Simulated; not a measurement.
**B2As: a trial structure relaxed**

Where does B2As go from the start given, ThAs2 type (P4/nmm, No. 129)?

Program: an electronic-structure code. Level of theory: DFT PBE, scalar-relativistic, plane waves, PAW. These are calculated values, not measurements.

## Step 1: The starting structure

It takes space group P4/nmm (No. 129, tetragonal). The conventional cell has a = 3.168 Å, b = 3.168 Å, c = 6.649 Å, α = 90.00°, β = 90.00°, γ = 90.00°. B (site symmetry -4m2) is surrounded by 4 B at 2.24 Å and 4 As at 2.44 Å. B (site symmetry 4mm) is surrounded by 5 As at 2.30 to 2.39 Å. As (site symmetry 4mm) has 9 B at 2.30 to 2.44 Å as nearest neighbours.

Structure file:

```
CELL_PARAMETERS angstrom
3.16820 0.00000 0.00000
0.00000 3.16820 0.00000
0.00000 0.00000 6.64887
ATOMIC_POSITIONS crystal
B 0.00000 0.00000 0.00000
B 0.50000 0.50000 0.00000
B 0.50000 0.00000 0.64000
B 0.00000 0.50000 0.36000
As 0.50000 0.00000 0.28000
As 0.00000 0.50000 0.72000
```

## Step 2: A first look at the start

input.yaml

```yaml
crystal:
  lattice:
    - [3.1681971818, 0.0, 0.0]
    - [0.0, 3.1681971818, 0.0]
    - [0.0, 0.0, 6.6488719613]
  atoms:
    - { symbol: B, position: [0.0, 0.0, 0.0] }
    - { symbol: B, position: [0.5, 0.5, 0.0] }
    - { symbol: B, position: [0.5, 0.0, 0.64] }
    - { symbol: B, position: [0.0, 0.5, 0.36] }
    - { symbol: As, position: [0.5, 0.0, 0.28] }
    - { symbol: As, position: [0.0, 0.5, 0.72] }
basis:
  ecutwfc: 420
kpoints:
  mp_grid: { grid: [6, 6, 4] }
hamiltonian:
  xc: pbe
scf:
  occupations: { method: gaussian, width: 0.1 }
  lower_state_search: "off"
output:
  forces: true
  stress: true
  eigenvalues: true
```

On the command line:

```sh
$ dft run input.yaml --threads 1 --pin off --max-ram 2560MiB --backend cpu --events-out ev --progress --plain --runs-dir out
```

The program printed, cut to the lines that bear on the results:

```text
Warning: RAYON_NUM_THREADS=1 ignored (pool sized by the plan → 1); use --threads N
[...]
Pseudopotentials: kind: paw
Pseudopotential: B, paw, valence charge 3, recommended cutoff 420 eV (normal), B.paw
Pseudopotential: As, paw, valence charge 15, recommended cutoff 420 eV (normal), As.paw
Functional definition: PBE
[...]
Crystal: 6 atoms, lattice volume = 66.738 Å³
Basis set: ecut = 420 eV, 1295 PW (Γ), exchange–correlation on 48×48×90 points (8 copies of the dense FFT grid, shifted against one another)
Bands: 27, of which v1, the nominal top of the filled ones, is band 21 counted from 1 (20 counted from 0)
Symmetry: 16 space group operations
Space group: P4/nmm (ITA 129), of the structure as read, at distance tolerance 4.1e-5 Å
[...]
Free energy (F): -10326.327661 eV
[...]
E sigma→0 (E₀):  -10326.320481 eV
Entropy (-TS):   -0.014359 eV (-2.393 meV/atom)
Fermi energy:    11.774180 eV
[...]
--- Forces (eV/Å), atoms counted from 1 ---
  atom   1  B      0.00000000     0.00000000     0.00000000
  atom   2  B      0.00000000     0.00000000     0.00000000
  atom   3  B      0.00000000     0.00000000    -0.10401807
  atom   4  B      0.00000000     0.00000000     0.10401807
  atom   5  As     0.00000000     0.00000000     1.18155341
  atom   6  As     0.00000000     0.00000000    -1.18155341
[...]
--- Stress (GPa, compression-positive) ---
      -10.380668       0.000000       0.000000
        0.000000     -10.380668       0.000000
        0.000000       0.000000      11.371106
  P = ⅓ Tr σ = -3.1301 GPa (-31.301 kbar)
--- Band table (eV; the first three rows and the last of 30) ---
[... band rows left out ...]
[...]
```

Wall time 3 s (1 thread of Arm Neoverse V2, shared host); peak memory 0.33 GiB.

From the probe: pressure -3.1 GPa, largest force 1.18 eV/Å, gap on this mesh none (metal). With stress or forces this large, a rough relaxation on a coarse mesh goes ahead of the careful one.

(Part 1 of 3 ends here.)
